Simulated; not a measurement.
# MoRu2: a trial structure relaxed, part 3 of 4

Aim: relax MoRu2 from this start, B2Ru type (Pmmn, No. 59), and see where it ends.

DFT PBE, scalar-relativistic, plane waves, PAW.

### Step 4. Full relaxation

Input file input.yaml:

```yaml
crystal:
  lattice:
    - [4.1780818209, 0.0, 0.0]
    - [0.0, 5.4573824513, 0.0]
    - [0.0, 0.0, 4.4141067003]
  atoms:
    - { symbol: Mo, position: [0.0, 0.0, 0.8804156905] }
    - { symbol: Mo, position: [0.5, 0.5, 0.1195843095] }
    - { symbol: Ru, position: [0.0, 0.7494295951, 0.3354239016] }
    - { symbol: Ru, position: [0.0, 0.2505704049, 0.3354239016] }
    - { symbol: Ru, position: [0.5, 0.2494295951, 0.6645760984] }
    - { symbol: Ru, position: [0.5, 0.7505704049, 0.6645760984] }
basis:
  ecutwfc: 420
kpoints:
  mp_grid: { grid: [10, 8, 8] }
hamiltonian:
  xc: pbe
scf:
  occupations: { method: gaussian, width: 0.1 }
output:
  forces: true
  stress: true
  eigenvalues: true
relax:
  adjacent_minimum: "off"
  f_tol: 0.01
  max_steps: 80
  cell: { stress_tol: 0.05 }
```

Command:

```bash
$ dft run input.yaml --threads 1 --pin off --max-ram 2560MiB --backend cpu --events-out ev --progress --plain --runs-dir out
```

Standard output:

```text
Warning: RAYON_NUM_THREADS=1 ignored (pool sized by the plan → 1); use --threads N
Engine: dft, x86_64-unknown-linux-gnu
Pseudopotentials: kind: paw
Pseudopotential: Mo, paw, valence charge 14, recommended cutoff 420 eV (normal), Mo.paw
Pseudopotential: Ru, paw, valence charge 16, recommended cutoff 420 eV (normal), Ru.paw
Functional definition: PBE
  parameter kappa = 0.804
  parameter beta = 0.06672455060314922
  exchange = pbe_x(kappa = kappa, mu = beta*pi^2/3)
  correlation = pbe_c(beta = beta)
Crystal: 6 atoms, lattice volume = 100.648 Å³
Basis set: ecut = 420 eV, 1969 PW (Γ), exchange–correlation on 60×80×60 points (8 copies of the dense FFT grid, shifted against one another)
Bands: 56, of which v1, the nominal top of the filled ones, is band 46 counted from 1 (45 counted from 0)
Symmetry: 8 space group operations
Space group: Pmmn (ITA 59), of the structure as read, at distance tolerance 4.7e-5 Å
k-points: 150 of 640
Non-local potential: Mo, projectors of the file, l = 0: 3, l = 1: 2, l = 2: 2, l = 3: 1
Non-local potential: Ru, projectors of the file, l = 0: 3, l = 1: 2, l = 2: 2, l = 3: 1
PAW form: soft (Blöchl's): semilocal exchange-correlation on the pseudo side does not see the compensation charge
PAW one-centre angular grid: Mo, 590 points (default); XC on 64 Gauss nodes
PAW one-centre angular grid: Ru, 590 points (default); XC on 64 Gauss nodes
Initial density: superposition of atomic densities (neutral atoms: chi_scale 0, normalization atom), corrected by the library's trained network
Initial wavefunctions: pseudopotential atomic-orbital guess
Functional: x = pbe(κ = 0.804, μ = 0.2195149727645171), c = pbe(β = 0.06672455060314922)
SCF iter   1: F=—  HF=-33423.252345 eV  |F-HF|=—  |Δ(HF+E_count)|=         —  Δρ=1.07e-2  dr2=1.49e-1  ethr=1.77e-3  ⟨swp⟩=5.1  Hψ=27563  notcnv=0
preconditioner: auto → Kerker (q_TF=auto, 2.688 Å⁻¹)  [metal: Δε(μ)=0.007 eV  Ē_g=4.325 eV  σ=0.100 eV  W_gap=0.04  n_scr=28 (ndim 8)  ℏωp=24.6 eV  f_vac=0.007  D(μ)=5.30/eV (n_scr^D=44)]
SCF iter   2: F=—  HF=-33423.247696 eV  |F-HF|=—  |Δ(HF+E_count)|=   4.65e-3  Δρ=5.46e-3  dr2=3.76e-2  ethr=1.62e-4  ⟨swp⟩=1.0  Hψ=9750  notcnv=0
SCF iter   3: F=—  HF=-33423.247149 eV  |F-HF|=—  |Δ(HF+E_count)|=   5.47e-4  Δρ=7.24e-4  dr2=4.06e-4  ethr=4.08e-5  ⟨swp⟩=2.1  Hψ=10520  notcnv=0
SCF iter   4: F=—  HF=-33423.247268 eV  |F-HF|=—  |Δ(HF+E_count)|=   1.19e-4  Δρ=1.49e-4  dr2=2.22e-5  ethr=4.41e-7  ⟨swp⟩=2.0  Hψ=14742  notcnv=0
SCF iter   5: F=—  HF=-33423.247330 eV  |F-HF|=—  |Δ(HF+E_count)|=   6.20e-5  Δρ=5.10e-5  dr2=3.90e-6  ethr=2.41e-8  ⟨swp⟩=2.0  Hψ=11534  notcnv=0
SCF iter   6: F=—  HF=-33423.247331 eV  |F-HF|=—  |Δ(HF+E_count)|=   5.05e-7  Δρ=1.85e-5  dr2=3.77e-7  ethr=4.24e-9  ⟨swp⟩=2.0  Hψ=11082  notcnv=0
SCF iter   7: F=-33423.247331 eV  HF=-33423.247331 eV  |F-HF|=5.89e-9  |Δ(HF+E_count)|=   3.43e-8  Δρ=4.77e-6  dr2=3.35e-8  ethr=1.09e-10  ⟨swp⟩=8.2  Hψ=29850  notcnv=0
SCF 1 converged in 7 iterations: F = -33423.247331 eV  dr2 = 3.35e-8
relax step   1: F+E_penalty+E_count = -33423.24733065 eV  Δ(F+E_penalty+E_count) = +0.000e0 eV  max|allowed force component| = 9.532e-2 eV/Å  Δτ_max = 0.0000 Å  P = +0.075 GPa  Ω = 100.648 Å³  (7 SCF iters, dr2 threshold 1.00e-7 eV, accepted)
Crystal: 6 atoms, lattice volume = 100.765 Å³
Initial density: handed on by an earlier stage of this run
Initial wavefunctions: those handed on with the density
iter 1 solved again at ethr=3.34e-6 eV; its pass at ethr=3.10e-3 eV (dr2=3.07e-3 eV) is discarded
SCF iter   1: F=—  HF=-33423.251441 eV  |F-HF|=—  |Δ(HF+E_count)|=         —  Δρ=1.90e-3  dr2=2.90e-3  ethr=3.34e-6  ⟨swp⟩=2.4  Hψ=31683  notcnv=0
preconditioner: auto → Kerker (q_TF=auto, 2.687 Å⁻¹)  [metal: Δε(μ)=0.001 eV  Ē_g=4.340 eV  σ=0.100 eV  W_gap=0.01  n_scr=28 (ndim 8)  ℏωp=24.5 eV  f_vac=0.002  D(μ)=5.24/eV (n_scr^D=40)]
SCF iter   2: F=—  HF=-33423.251080 eV  |F-HF|=—  |Δ(HF+E_count)|=   3.61e-4  Δρ=1.09e-3  dr2=9.37e-4  ethr=3.15e-6  ⟨swp⟩=1.0  Hψ=8400  notcnv=0
SCF iter   3: F=—  HF=-33423.250912 eV  |F-HF|=—  |Δ(HF+E_count)|=   1.68e-4  Δρ=1.44e-4  dr2=2.77e-5  ethr=1.02e-6  ⟨swp⟩=2.6  Hψ=15286  notcnv=0
SCF iter   4: F=—  HF=-33423.250989 eV  |F-HF|=—  |Δ(HF+E_count)|=   7.69e-5  Δρ=3.55e-5  dr2=9.39e-7  ethr=3.01e-8  ⟨swp⟩=2.4  Hψ=12017  notcnv=0
iter 5 did not close the SCF: its close was put off for the readings that it lacked (scf_convergence_deferred on its scf_iter line)
SCF iter   5: F=-33423.250989 eV  HF=-33423.250989 eV  |F-HF|=4.08e-8  |Δ(HF+E_count)|=   7.46e-8  Δρ=9.32e-6  dr2=1.32e-7  ethr=1.02e-9  ⟨swp⟩=2.0  Hψ=11697  notcnv=0
SCF iter   6: F=-33423.250989 eV  HF=-33423.250989 eV  |F-HF|=3.39e-9  |Δ(HF+E_count)|=   9.89e-9  Δρ=2.81e-6  dr2=1.27e-8  ethr=1.43e-10  ⟨swp⟩=2.0  Hψ=24806  notcnv=0
SCF 2 converged in 6 iterations: F = -33423.250989 eV  dr2 = 1.27e-8
relax step   2: F+E_penalty+E_count = -33423.25098895 eV  Δ(F+E_penalty+E_count) = -3.658e-3 eV  max|allowed force component| = 4.542e-2 eV/Å  Δτ_max = 0.0085 Å  P = -0.079 GPa  Ω = 100.765 Å³  energy of the carried Pulay correction = -4.108e-5 eV  (6 SCF iters, dr2 threshold 5.68e-7 eV, accepted)
Crystal: 6 atoms, lattice volume = 100.525 Å³
Basis set: ecut = 420 eV, 1947 PW (Γ), exchange–correlation on 60×80×60 points (8 copies of the dense FFT grid, shifted against one another)
iter 1 solved again at ethr=3.66e-5 eV; its pass at ethr=3.10e-3 eV (dr2=3.37e-2 eV) is discarded
SCF iter   1: F=—  HF=-33423.264461 eV  |F-HF|=—  |Δ(HF+E_count)|=         —  Δρ=7.00e-3  dr2=3.28e-2  ethr=3.66e-5  ⟨swp⟩=1.4  Hψ=38386  notcnv=0
preconditioner: auto → Kerker (q_TF=auto, 2.688 Å⁻¹)  [metal: Δε(μ)=0.005 eV  Ē_g=4.363 eV  σ=0.100 eV  W_gap=0.03  n_scr=28 (ndim 8)  ℏωp=24.6 eV  f_vac=0.002  D(μ)=5.37/eV (n_scr^D=48)]
SCF iter   2: F=—  HF=-33423.260063 eV  |F-HF|=—  |Δ(HF+E_count)|=   4.40e-3  Δρ=4.07e-3  dr2=1.13e-2  ethr=3.56e-5  ⟨swp⟩=1.0  Hψ=8400  notcnv=0
SCF iter   3: F=—  HF=-33423.258208 eV  |F-HF|=—  |Δ(HF+E_count)|=   1.85e-3  Δρ=4.89e-4  dr2=1.46e-4  ethr=1.22e-5  ⟨swp⟩=2.4  Hψ=12520  notcnv=0
SCF iter   4: F=—  HF=-33423.258352 eV  |F-HF|=—  |Δ(HF+E_count)|=   1.44e-4  Δρ=9.87e-5  dr2=8.99e-6  ethr=1.59e-7  ⟨swp⟩=2.2  Hψ=15149  notcnv=0
SCF iter   5: F=—  HF=-33423.258354 eV  |F-HF|=—  |Δ(HF+E_count)|=   1.66e-6  Δρ=2.71e-5  dr2=9.27e-7  ethr=9.77e-9  ⟨swp⟩=1.5  Hψ=9631  notcnv=0
SCF iter   6: F=-33423.258354 eV  HF=-33423.258354 eV  |F-HF|=1.60e-8  |Δ(HF+E_count)|=   1.58e-7  Δρ=9.48e-6  dr2=9.86e-8  ethr=6.44e-10  ⟨swp⟩=5.0  Hψ=31083  notcnv=0
SCF 3 converged in 6 iterations: F = -33423.258354 eV  dr2 = 9.86e-8
relax step   3: F+E_penalty+E_count = -33423.25835410 eV  Δ(F+E_penalty+E_count) = -7.365e-3 eV  max|allowed force component| = 2.810e-2 eV/Å  Δτ_max = 0.0342 Å  P = +0.847 GPa  Ω = 100.525 Å³  energy of the carried Pulay correction = +4.302e-5 eV  (6 SCF iters, dr2 threshold 5.93e-7 eV, accepted)
[... from here on, the SCF cycles and remarks between the steps are left out ...]
relax step   4: F+E_penalty+E_count = -33423.27223942 eV  Δ(F+E_penalty+E_count) = -1.389e-2 eV  max|allowed force component| = 1.052e-1 eV/Å  Δτ_max = 0.0506 Å  P = -0.516 GPa  Ω = 101.507 Å³  energy of the carried Pulay correction = -3.003e-4 eV  (6 SCF iters, dr2 threshold 6.00e-7 eV, accepted)
relax step   5: F+E_penalty+E_count = -33423.32282847 eV  Δ(F+E_penalty+E_count) = -5.059e-2 eV  max|allowed force component| = 2.804e-1 eV/Å  Δτ_max = 0.1164 Å  P = -0.281 GPa  Ω = 101.798 Å³  energy of the carried Pulay correction = -4.015e-4 eV  (7 SCF iters, dr2 threshold 6.00e-7 eV, accepted)
relax step   6: F+E_penalty+E_count = -33423.32364881 eV  Δ(F+E_penalty+E_count) = -8.203e-4 eV  max|allowed force component| = 4.275e-1 eV/Å  Δτ_max = 0.1480 Å  P = -2.099 GPa  Ω = 102.327 Å³  energy of the carried Pulay correction = -5.844e-4 eV  (7 SCF iters, dr2 threshold 6.00e-7 eV, accepted)
relax step   7: F+E_penalty+E_count = -33423.29614552 eV  Δ(F+E_penalty+E_count) = +2.750e-2 eV  max|allowed force component| = 8.786e-1 eV/Å  Δτ_max = 0.0447 Å  P = -2.721 GPa  Ω = 103.120 Å³  energy of the carried Pulay correction = -8.573e-4 eV  (6 SCF iters, dr2 threshold 6.00e-7 eV, rejected (line search))
relax step   8: F+E_penalty+E_count = -33423.40166761 eV  Δ(F+E_penalty+E_count) = -7.802e-2 eV  max|allowed force component| = 8.342e-2 eV/Å  Δτ_max = 0.0106 Å  P = -0.346 GPa  Ω = 101.553 Å³  energy of the carried Pulay correction = -3.163e-4 eV  (10 SCF iters, accepted)
relax step   9: F+E_penalty+E_count = -33423.43143719 eV  Δ(F+E_penalty+E_count) = -2.977e-2 eV  max|allowed force component| = 4.666e-2 eV/Å  Δτ_max = 0.0305 Å  P = -0.005 GPa  Ω = 101.606 Å³  energy of the carried Pulay correction = -3.348e-4 eV  (6 SCF iters, dr2 threshold 6.00e-7 eV, accepted)
relax step  10: F+E_penalty+E_count = -33423.43866896 eV  Δ(F+E_penalty+E_count) = -7.232e-3 eV  max|allowed force component| = 2.209e-2 eV/Å  Δτ_max = 0.0355 Å  P = -0.184 GPa  Ω = 101.741 Å³  energy of the carried Pulay correction = -3.816e-4 eV  (6 SCF iters, dr2 threshold 6.00e-7 eV, accepted)
relax step  11: F+E_penalty+E_count = -33423.43883637 eV  Δ(F+E_penalty+E_count) = -1.674e-4 eV  max|allowed force component| = 3.416e-2 eV/Å  Δτ_max = 0.0116 Å  P = +0.818 GPa  Ω = 101.310 Å³  energy of the carried Pulay correction = -2.316e-4 eV  (6 SCF iters, dr2 threshold 4.03e-7 eV, accepted)
relax step  12: F+E_penalty+E_count = -33423.43990492 eV  Δ(F+E_penalty+E_count) = -1.069e-3 eV  max|allowed force component| = 4.690e-3 eV/Å  Δτ_max = 0.0095 Å  P = -0.003 GPa  Ω = 101.689 Å³  energy of the carried Pulay correction = -3.636e-4 eV  (6 SCF iters, dr2 threshold 6.00e-7 eV, accepted)
relax step  13: F+E_penalty+E_count = -33423.44101123 eV  Δ(F+E_penalty+E_count) = -1.106e-3 eV  max|allowed force component| = 4.592e-3 eV/Å  Δτ_max = 0.0000 Å  P = +0.046 GPa  Ω = 101.689 Å³  stress off target by 1.32e-1 GPa  SCF on the basis re-selected at this cell (its energy is not comparable with the rows above)  (6 SCF iters)
relax step  14: F+E_penalty+E_count = -33423.44107046 eV  Δ(F+E_penalty+E_count) = -5.924e-5 eV  max|allowed force component| = 2.831e-3 eV/Å  Δτ_max = 0.0062 Å  P = +0.002 GPa  Ω = 101.712 Å³  energy of the carried Pulay correction = -8.510e-6 eV  (6 SCF iters, dr2 threshold 4.34e-8 eV, accepted)
iter 1 solved again at ethr=1.44e-7 eV; its pass at ethr=3.10e-3 eV (dr2=1.33e-4 eV) is discarded
SCF iter   1: F=—  HF=-33423.440979 eV  |F-HF|=—  |Δ(HF+E_count)|=         —  Δρ=1.94e-5  dr2=1.07e-8  ethr=1.44e-7  ⟨swp⟩=3.8  Hψ=51244  notcnv=0
eigensolver tolerance schedule: the retry pair's looser diagonalisation over-reported the residual by 12416.35 of it (diagonalisation noise at 1.37 of the residual, at the tolerance the schedule requests for it); recorded, not acted on — ethr = c·dr2/N_el stays at c = 1.0e-1
preconditioner: auto → Kerker (q_TF=auto, 2.683 Å⁻¹)  [metal: Δε(μ)=0.001 eV  Ē_g=4.303 eV  σ=0.100 eV  W_gap=0.01  n_scr=36 (ndim 8)  ℏωp=24.4 eV  f_vac=0.008  D(μ)=8.04/eV (n_scr^D=98)]
SCF iter   2: F=—  HF=-33423.441079 eV  |F-HF|=—  |Δ(HF+E_count)|=   9.99e-5  Δρ=9.85e-6  dr2=2.77e-9  ethr=1.16e-11  ⟨swp⟩=3.1  Hψ=18930  notcnv=0
SCF iter   3: F=—  HF=-33423.441080 eV  |F-HF|=—  |Δ(HF+E_count)|=   5.26e-7  Δρ=1.06e-6  dr2=2.29e-10  ethr=3.01e-12  ⟨swp⟩=1.2  Hψ=8459  notcnv=0
SCF iter   4: F=—  HF=-33423.441080 eV  |F-HF|=—  |Δ(HF+E_count)|=   5.17e-9  Δρ=2.74e-7  dr2=6.86e-11  ethr=1.00e-12  ⟨swp⟩=1.0  Hψ=8400  notcnv=0
iter 5 did not close the SCF: its close was put off for the readings that it lacked (scf_convergence_deferred on its scf_iter line)
SCF iter   5: F=-33423.441080 eV  HF=-33423.441080 eV  |F-HF|=7.28e-12  |Δ(HF+E_count)|=  9.46e-11  Δρ=6.53e-8  dr2=4.99e-12  ethr=1.00e-12  ⟨swp⟩=1.0  Hψ=8400  notcnv=0
iter 6 did not close the SCF: its close was put off for the readings that it lacked (scf_convergence_deferred on its scf_iter line)
SCF iter   6: F=-33423.441080 eV  HF=-33423.441080 eV  |F-HF|=7.28e-12  |Δ(HF+E_count)|=    0.00e0  Δρ=2.03e-8  dr2=2.61e-13  ethr=1.00e-12  ⟨swp⟩=1.0  Hψ=8400  notcnv=0
iter 7 did not close the SCF: its close was put off for the readings that it lacked (scf_convergence_deferred on its scf_iter line)
SCF iter   7: F=-33423.441080 eV  HF=-33423.441080 eV  |F-HF|=1.46e-11  |Δ(HF+E_count)|=  7.28e-12  Δρ=6.48e-9  dr2=8.08e-14  ethr=1.00e-12  ⟨swp⟩=1.0  Hψ=8400  notcnv=0
iter 8 did not close the SCF: its close was put off for the readings that it lacked (scf_convergence_deferred on its scf_iter line)
SCF iter   8: F=-33423.441080 eV  HF=-33423.441080 eV  |F-HF|=1.46e-11  |Δ(HF+E_count)|=  1.46e-11  Δρ=4.11e-9  dr2=8.23e-15  ethr=1.00e-12  ⟨swp⟩=1.0  Hψ=8400  notcnv=0
SCF iter   9: F=-33423.441080 eV  HF=-33423.441080 eV  |F-HF|=0.00e0  |Δ(HF+E_count)|=  7.28e-12  Δρ=1.68e-9  dr2=3.10e-15  ethr=1.00e-12  ⟨swp⟩=1.9  Hψ=19330  notcnv=0
SCF 15 converged in 9 iterations: F = -33423.441080 eV  dr2 = 3.10e-15
relax step  15: F+E_penalty+E_count = -33423.44107978 eV  Δ(F+E_penalty+E_count) = -9.316e-6 eV  max|allowed force component| = 2.826e-3 eV/Å  Δτ_max = 0.0000 Å  P = +0.002 GPa  Ω = 101.712 Å³  stress off target by 3.21e-2 GPa  SCF on the basis re-selected at this cell (its energy is not comparable with the rows above)  (9 SCF iters)
basis re-selected at this cell: Δ(F+E_penalty+E_count) = -9.316e-6 eV, ΔP = -0.000 GPa vs the last step (what re-selecting the basis moved, of the pressure what is left beyond the Pulay correction that the steps carried, after the strain that the cell walked since its last selection, with what the two solves' SCF thresholds leave and, on support functions, any second-order correction that the steps lacked; it is no measure of the basis error at this ecutwfc). This SCF's stress stands 3.21e-2 GPa from its target on what of the cell is left free (relax.cell.stress_tol is 5.00e-2 GPa) and its largest allowed force component is 2.83e-3 eV/Å (relax.f_tol is 1.00e-2 eV/Å): within both
SCF converged after 9 iterations
Free energy (F): -33423.441080 eV
Harris-Foulkes:  -33423.441080 eV  (|F-HF|=0.00e0)
Internal energy: -33423.400880 eV  (E = F + TS)
E sigma→0 (E₀):  -33423.420980 eV
Entropy (-TS):   -0.040199 eV (-6.700 meV/atom)
Fermi energy:    18.034460 eV
--- Per-component energies (eV) ---
  E_band       = -713.697823
  E_kinetic    = 2940.992984
  E_local      = -8429.307209  (includes V_loc(G=0)·N_el)
  E_nonlocal   = 1664.809973
  E_hartree    = 2849.985808
  E_xc         = -1125.508141
  E_vxc        = -1409.787970  (∫ρ·V_xc dr)
  E_paw        = -20248.872545  (= ΣΔE_a)
  E_vpaw       = -1180.376639  (= ΣTr[D̂ρ^β])
  E_aug_tail   = -0.000580  (compensation charges beyond the density's cutoff)
  E_ewald      = -11075.501170
  E_smearing   = -0.040199  (= −TS)
  E_closure    = -0.000000  (closes the sum)
  Σ components = -33423.441080   (vs F -33423.441080, Δ=0.00e0)
--- Forces (eV/Å), atoms counted from 1 ---
  atom   1  Mo     0.00000000     0.00000000    -0.00005314
  atom   2  Mo     0.00000000     0.00000000     0.00005314
  atom   3  Ru     0.00000000    -0.00282579    -0.00264558
  atom   4  Ru    -0.00000000     0.00282579    -0.00264558
  atom   5  Ru     0.00000000    -0.00282579     0.00264558
  atom   6  Ru     0.00000000     0.00282579     0.00264558
  max |Σ_I F_I| component: 2.17e-18 eV/Å
--- Stress (GPa, compression-positive) ---
       -0.007800       0.000000       0.000000
        0.000000      -0.018891       0.000000
        0.000000       0.000000       0.032130
  P = ⅓ Tr σ = 0.0018 GPa (0.018 kbar)
--- Band table (eV; the first three rows and the last of 150) ---
  k-point 0: bands = ["-54.2844", "-54.2628", "-54.2406", "-54.2217", "-43.0269", "-43.0177", "-24.4555", "-24.4441", "-24.4127", "-24.3856", "-24.3843", "-24.3539", "-24.2315", "-24.2080", "-24.1905", "-24.1533", "-24.1520", "-24.1396", "-17.1573", "-17.1209", "-17.1181", "-17.1093", "-17.0820", "-17.0711", "11.7140", "13.2679", "13.2693", "13.3334", "13.4889", "14.5109", "14.6536", "14.7100", "14.9168", "15.0548", "15.2376", "15.2857", "15.4833", "15.6899", "16.0518", "16.0856", "16.8718", "17.0219", "17.7853", "18.2424", "19.0867", "19.1966", "19.3185", "19.3692", "19.3713", "19.4058", "19.8728", "20.3160", "20.3464", "20.9023", "21.0129", "21.1923"]
  k-point 1: bands = ["-54.2828", "-54.2614", "-54.2420", "-54.2231", "-43.0269", "-43.0184", "-24.4521", "-24.4352", "-24.4099", "-24.3818", "-24.3765", "-24.3551", "-24.2330", "-24.2114", "-24.1994", "-24.1613", "-24.1584", "-24.1410", "-17.1514", "-17.1192", "-17.1180", "-17.1080", "-17.0852", "-17.0727", "11.8961", "13.3527", "13.3767", "13.4028", "13.5504", "14.3575", "14.5901", "14.8467", "15.0272", "15.1043", "15.1556", "15.2295", "15.6809", "15.8212", "15.9848", "16.0335", "16.5283", "17.2906", "17.9537", "18.1003", "18.6160", "18.7885", "19.0704", "19.1803", "19.3570", "19.6603", "19.8097", "20.1725", "20.3049", "20.8455", "20.9201", "21.2363"]
  k-point 2: bands = ["-54.2783", "-54.2575", "-54.2460", "-54.2269", "-43.0267", "-43.0202", "-24.4462", "-24.4105", "-24.4045", "-24.3696", "-24.3548", "-24.3508", "-24.2438", "-24.2243", "-24.2232", "-24.1834", "-24.1689", "-24.1452", "-17.1367", "-17.1214", "-17.1116", "-17.1043", "-17.0933", "-17.0770", "12.4063", "13.4873", "13.6091", "13.6464", "13.8337", "14.3704", "14.5309", "14.6748", "14.8389", "15.2151", "15.2666", "15.4676", "15.7037", "15.8288", "15.9721", "16.2989", "16.3665", "17.4918", "17.6028", "17.7561", "18.0232", "18.4332", "18.5918", "18.7597", "19.0978", "19.4536", "19.8362", "20.2182", "20.2679", "20.2718", "20.4484", "20.9626"]
  k-point 149: bands = ["-54.2547", "-54.2547", "-54.2487", "-54.2487", "-43.0268", "-43.0268", "-24.4609", "-24.4609", "-24.4070", "-24.4070", "-24.3263", "-24.3263", "-24.2788", "-24.2788", "-24.1484", "-24.1484", "-24.1478", "-24.1478", "-17.1144", "-17.1144", "-17.1083", "-17.1083", "-17.0850", "-17.0850", "13.5923", "13.5923", "13.8644", "13.8644", "13.9393", "13.9393", "14.6409", "14.6409", "15.1369", "15.1369", "15.9800", "15.9800", "16.3082", "16.3082", "16.3527", "16.3527", "16.5872", "16.5872", "17.1320", "17.1320", "17.5939", "17.5939", "18.6490", "18.6490", "19.8509", "19.8509", "20.0006", "20.0006", "20.9689", "20.9689", "21.2670", "21.2670"]
--- Relaxed structure (13 steps of the walk, 12 accepted, 2 SCFs on fresh bases) ---
  F+E_penalty+E_count = -33423.44107978 eV   max|allowed force component| = 2.826e-3 eV/Å   (the final SCF, on the basis selected at the relaxed cell)
  cell:  # Å, volume = 101.7118 Å³
    - [4.225032091301551, 0.0, 0.0]
    - [0.0, 5.9057462005865435, 0.0]
    - [0.0, 0.0, 4.07630199537026]
  atoms:
    - { symbol: Mo, position: [4.801670028020709e-37, -2.1191153957743723e-19, 0.7792338485873583] }
    - { symbol: Mo, position: [0.49999999999999994, 0.49999999999999994, 0.22076615141264158] }
    - { symbol: Ru, position: [-1.1475991366969487e-34, 0.7436354993985391, 0.26424557896405887] }
    - { symbol: Ru, position: [6.242171036426918e-36, 0.2563645006014607, 0.26424557896405887] }
    - { symbol: Ru, position: [0.49999999999999994, 0.24363549939853923, 0.7357544210359411] }
    - { symbol: Ru, position: [0.49999999999999994, 0.7563645006014605, 0.7357544210359411] }
```

Wall time 23 min (1 thread of an x86-64 CPU, shared host); peak memory 0.91 GiB.

Relaxation path:

```
step  energy from step 1 (eV/cell)  largest force component (eV/Å)  pressure (GPa)  volume (Å³)
   1                        0.0000                          0.0953            0.08       100.65
   2                       -0.0037                          0.0454           -0.08       100.76
   3                       -0.0110                          0.0281            0.85       100.53
   4                       -0.0249                          0.1052           -0.52       101.51
   5                       -0.0755                          0.2804           -0.28       101.80
   6                       -0.0763                          0.4275           -2.10       102.33
   7                       -0.0488                          0.8786           -2.72       103.12
   8                       -0.1543                          0.0834           -0.35       101.55
   9                       -0.1841                          0.0467           -0.01       101.61
  10                       -0.1913                          0.0221           -0.18       101.74
  11                       -0.1915                          0.0342            0.82       101.31
  12                       -0.1926                          0.0047            0.00       101.69
  13                       -0.1937                          0.0046            0.05       101.69
  14                       -0.1937                          0.0028            0.00       101.71
  15                       -0.1937                          0.0028            0.00       101.71
```

Step 1 is the start. Steps 13, 15 each repeat the geometry before them on a plane-wave basis chosen anew, so the energy can jump there without any move. Step 7 was tried and not accepted.

|  | before | after | change |
| --- | --- | --- | --- |
| a (Å) | 4.178 | 4.225 | +1.1 % |
| b (Å) | 5.457 | 5.906 | +8.2 % |
| c (Å) | 4.414 | 4.076 | -7.7 % |
| volume (Å³/atom) | 16.77 | 16.95 | +1.1 % |
| shortest distance (Å) | 2.430 | 2.490 | +2.5 % |
| space group (0.01 Å) | Pmmn | Pmmn | same |

The run keeps the 8 symmetry operations of the start, so it could not have lowered the symmetry.

(Part 3 of 4 ends here.)
